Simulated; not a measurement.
**BaMg2N2: a trial structure relaxed**

Aim: relax BaMg2N2 from this start, LiCu2P2 type (I4/mmm, No. 139), and see where it ends.

Program: an electronic-structure code. Level of theory: DFT r2SCAN, scalar-relativistic, plane waves, PAW. These are calculated values, not measurements.

1 further run of the same task is left out (set aside as unsound or not needed).

## Step 1: The structure to begin with

Symmetry: I4/mmm, No. 139, tetragonal system. The conventional cell has a = 4.039 Å, b = 4.039 Å, c = 9.924 Å, α = 90.00°, β = 90.00°, γ = 90.00°. Ba (site symmetry 4/mmm) is surrounded by 8 N at 3.06 Å and 8 Mg at 3.20 Å. Mg (site symmetry -4m2) is surrounded by 4 N at 2.44 Å. N (site symmetry 4mm) is surrounded by 1 N at 2.22 Å and 4 Mg at 2.44 Å and 4 Ba at 3.06 Å.

Structure file:

```xyz
5
Lattice="-2.0197 2.0197 4.9621 2.0197 -2.0197 4.9621 2.0197 2.0197 -4.9621" Properties=species:S:1:pos:R:3 pbc="T T T"
Ba    0.0000    0.0000    0.0000
Mg    0.0000    2.0197    2.4810
Mg    2.0197    0.0000    2.4810
N     0.0000    0.0000    3.8506
N     0.0000    0.0000    6.0736
```

## Step 2: Quick check of gap, pressure and forces

Contents of input.yaml:

```yaml
crystal:
  lattice:
    - [-2.0196502037, 2.0196502037, 4.9620940172]
    - [2.0196502037, -2.0196502037, 4.9620940172]
    - [2.0196502037, 2.0196502037, -4.9620940172]
  atoms:
    - { symbol: Ba, position: [0.0, 0.0, 0.0] }
    - { symbol: Mg, position: [0.75, 0.25, 0.5] }
    - { symbol: Mg, position: [0.25, 0.75, 0.5] }
    - { symbol: "N", position: [0.388, 0.388, 0.0] }
    - { symbol: "N", position: [0.612, 0.612, 0.0] }
basis:
  ecutwfc: 500
kpoints:
  mp_grid: { grid: [6, 6, 6] }
hamiltonian:
  xc: r2scan
scf:
  occupations: { method: gaussian, width: 0.1 }
  lower_state_search: "off"
output:
  forces: true
  stress: true
  eigenvalues: true
```

On the command line:

```bash
$ dft run input.yaml --threads 1 --pin off --max-ram 2560MiB --backend cpu --events-out ev --progress --plain --runs-dir out
```

The log of the run, cut to the lines that bear on the results:

```text
[...]
SCF converged after 8 iterations
Free energy (F): -10586.896659 eV
[...]
E sigma→0 (E₀):  -10586.895806 eV
Entropy (-TS):   -0.001705 eV (-0.341 meV/atom)
Fermi energy:    10.340087 eV
[...]
--- Forces (eV/Å), atoms counted from 1 ---
  atom   1  Ba     0.00000000     0.00000000    -0.00000000
  atom   2  Mg     0.00000000    -0.00000000     0.00000000
  atom   3  Mg     0.00000000     0.00000000     0.00000000
  atom   4  N      0.00000000    -0.00000000    -3.56932166
  atom   5  N      0.00000000    -0.00000000     3.56932166
[...]
--- Stress (GPa, compression-positive) ---
      -12.301712       0.000000       0.000000
        0.000000     -12.301712      -0.000000
       -0.000000      -0.000000      12.499898
  P = ⅓ Tr σ = -4.0345 GPa (-40.345 kbar)
--- Band table (eV; the first three rows and the last of 30) ---
  k-point 0: bands = ["-69.0973", "-69.0881", "-34.2474", "-34.2350", "-34.2030", "-34.2030", "-34.1513", "-34.1513", "-19.0265", "-4.8956", "-4.6552", "-3.5947", "-3.5947", "-2.7966", "4.3435", "7.1841", "7.1841", "7.7337", "7.7337", "10.3222", "10.5439", "10.5568", "13.9173", "14.0397", [...]
[...]
```

Run time: 9.9 s. Hardware: 1 thread of Arm Neoverse V2, shared host; peak memory 0.66 GiB.

The probe gives pressure -4.0 GPa, largest force 3.57 eV/Å, gap on this mesh none (metal). With stress or forces this large, a rough relaxation on a coarse mesh goes ahead of the careful one.

(Part 1 of 3 ends here.)
